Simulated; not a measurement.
# IrW3: the cost of one run

Computed with an electronic-structure code (DFT PBE, scalar-relativistic, plane waves, PAW, unless a step's input says otherwise).

## (1) The system as given

Symmetry: Pm-3m, No. 221, cubic system. The conventional cell has a = 3.916 Å, b = 3.916 Å, c = 3.916 Å, α = 90.00°, β = 90.00°, γ = 90.00°. Ir (site symmetry m-3m) has 12 W at 2.77 Å as nearest neighbours. W (site symmetry 4/mmm) is surrounded by 4 Ir at 2.77 Å and 8 W at 2.77 Å.

Coordinates:

```xyz
4
Lattice="3.9163 0.0000 0.0000 0.0000 3.9163 0.0000 0.0000 0.0000 3.9163" Properties=species:S:1:pos:R:3 pbc="T T T"
Ir    0.0000    0.0000    0.0000
W     0.0000    1.9581    1.9581
W     1.9581    0.0000    1.9581
W     1.9581    1.9581    0.0000
```

(A quick probe on a coarse mesh, which set the mesh and smearing, is not shown.)

## (3) Coarse relaxation

Contents of input.yaml:

```yaml
crystal:
  lattice:
    - [3.9162684331, 0.0, 0.0]
    - [0.0, 3.9162684331, 0.0]
    - [0.0, 0.0, 3.9162684331]
  atoms:
    - { symbol: Ir, position: [0.0, 0.0, 0.0] }
    - { symbol: W, position: [0.0, 0.5, 0.5] }
    - { symbol: W, position: [0.5, 0.0, 0.5] }
    - { symbol: W, position: [0.5, 0.5, 0.0] }
basis:
  ecutwfc: 420
kpoints:
  mp_grid: { grid: [4, 4, 4] }
hamiltonian:
  xc: pbe
scf:
  occupations: { method: gaussian, width: 0.1 }
  lower_state_search: "off"
output:
  forces: true
  stress: true
  eigenvalues: true
relax:
  adjacent_minimum: "off"
  f_tol: 0.04
  max_steps: 70
  cell: { stress_tol: 0.4 }
```

Launch:

```
> dft run input.yaml --threads 1 --pin off --max-ram 2560MiB --backend cpu --events-out ev --progress --plain --runs-dir out
```

Q: Estimate wall time and peak memory on 1 thread of AMD EPYC 7B13 (Zen 3), shared host.

About 6.9 s, with a peak of 0.39 GiB.
